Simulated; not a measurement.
# Cd4TeP2: from a guess to a relaxed structure

Aim: relax a trial structure of Cd4TeP2 and see where it ends.

Program: an electronic-structure code. Level of theory: DFT PBE, scalar-relativistic, plane waves, PAW. These are calculated values, not measurements.

## Step 1: The system as given

It takes space group I4/mmm (No. 139, tetragonal). The conventional cell has a = 4.719 Å, b = 4.719 Å, c = 16.554 Å, α = 90.00°, β = 90.00°, γ = 90.00°. Around Cd (site symmetry 4mm) lie 1 Te at 2.86 Å and 5 P at 3.16 to 3.39 Å. Around Cd (site symmetry mmm) lie 2 Te at 2.36 Å and 4 P at 3.27 Å. Around Te (site symmetry 4/mmm) lie 6 Cd at 2.36 to 2.86 Å. P (site symmetry 4mm) has 9 Cd at 3.16 to 3.39 Å in its first shell of neighbours.

As a file:

```cif
data_structure
_symmetry_space_group_name_H-M 'I4/mmm'
_symmetry_Int_Tables_number 139
_cell_length_a 4.7190
_cell_length_b 4.7190
_cell_length_c 16.5535
_cell_angle_alpha 90.000
_cell_angle_beta 90.000
_cell_angle_gamma 90.000
_cell_volume 368.64
loop_
_atom_site_label
_atom_site_type_symbol
_atom_site_symmetry_multiplicity
_atom_site_Wyckoff_symbol
_atom_site_fract_x
_atom_site_fract_y
_atom_site_fract_z
_atom_site_occupancy
Cd1 Cd 4 e 0.00000 0.00000 0.32751 1
Cd2 Cd 4 c 0.00000 0.50000 0.00000 1
Te1 Te 2 b 0.50000 0.50000 0.00000 1
P1 P 4 e 0.00000 0.00000 0.13680 1
```

The cell is invented: species swapped into a database cell of Ba4Sb2O (I4/mmm, No. 139), with Cd on the Ba sites, P on the Sb sites and Te on the O sites. The dimensions are guesses.

## Step 2: The guess as it stands, on a coarse mesh

input.yaml reads:

```yaml
crystal:
  lattice:
    - [-2.3595198, 2.3595198, 8.27676677]
    - [2.3595198, -2.3595198, 8.27676677]
    - [2.3595198, 2.3595198, -8.27676677]
  atoms:
    - { symbol: Cd, position: [0.32751, 0.32751, 0.0] }
    - { symbol: Cd, position: [0.67249, 0.67249, 0.0] }
    - { symbol: Cd, position: [0.5, 0.0, 0.5] }
    - { symbol: Cd, position: [0.0, 0.5, 0.5] }
    - { symbol: Te, position: [0.5, 0.5, 0.0] }
    - { symbol: P, position: [0.13680001, 0.13680001, 0.0] }
    - { symbol: P, position: [0.86319999, 0.86319999, 0.0] }
basis:
  ecutwfc: 420
kpoints:
  mp_grid: { grid: [6, 6, 6] }
hamiltonian:
  xc: pbe
scf:
  occupations: { method: gaussian, width: 0.1 }
  lower_state_search: "off"
output:
  forces: true
  stress: true
  eigenvalues: true
```

Command:

```console
$ dft run input.yaml --threads 1 --pin off --max-ram 2560MiB --backend cpu --events-out ev --progress --plain --runs-dir out
```

What it wrote, cut to the lines that bear on the results:

```text
Warning: RAYON_NUM_THREADS=1 ignored (pool sized by the plan → 1); use --threads N
[...]
Pseudopotentials: kind: paw
Pseudopotential: Cd, paw, valence charge 20, recommended cutoff 420 eV (normal), Cd.paw
Pseudopotential: Te, paw, valence charge 16, recommended cutoff 420 eV (normal), Te.paw
Pseudopotential: P, paw, valence charge 5, recommended cutoff 420 eV (normal), P.paw
Functional definition: PBE
[...]
Crystal: 7 atoms, lattice volume = 184.318 Å³
Basis set: ecut = 420 eV, 3587 PW (Γ), FFT grids on a1+a3, a2+a3, a3, exchange–correlation on 64×64×120 points (8 copies of the dense FFT grid, shifted against one another)
Bands: 64, of which v1, the nominal top of the filled ones, is band 53 counted from 1 (52 counted from 0)
[...]
Free energy (F): -41500.996219 eV
[...]
E sigma→0 (E₀):  -41500.984130 eV
Entropy (-TS):   -0.024177 eV (-3.454 meV/atom)
Fermi energy:    8.977675 eV
[...]
--- Forces (eV/Å), atoms counted from 1 ---
  atom   1  Cd     0.00000000     0.00000000    -1.64481274
  atom   2  Cd     0.00000000    -0.00000000     1.64481274
  atom   3  Cd     0.00000000     0.00000000     0.00000000
  atom   4  Cd     0.00000000    -0.00000000     0.00000000
  atom   5  Te     0.00000000     0.00000000    -0.00000000
  atom   6  P      0.00000000     0.00000000     0.38492518
  atom   7  P      0.00000000    -0.00000000    -0.38492518
[...]
--- Stress (GPa, compression-positive) ---
       18.177882       0.000000       0.000000
        0.000000      18.177882      -0.000000
       -0.000000      -0.000000      -3.135896
  P = ⅓ Tr σ = 11.0733 GPa (110.733 kbar)
--- Band table (eV; the first three rows and the last of 30) ---
[...]
```

Run time: 12 s. Hardware: 1 thread of Intel Xeon Platinum 8488C (Sapphire Rapids), shared host; peak memory 0.62 GiB.

The probe gives pressure 11.1 GPa, largest force 1.64 eV/Å, gap on this mesh none (metal). A cheap, loose relaxation comes first.

[end of part 1 of 3]
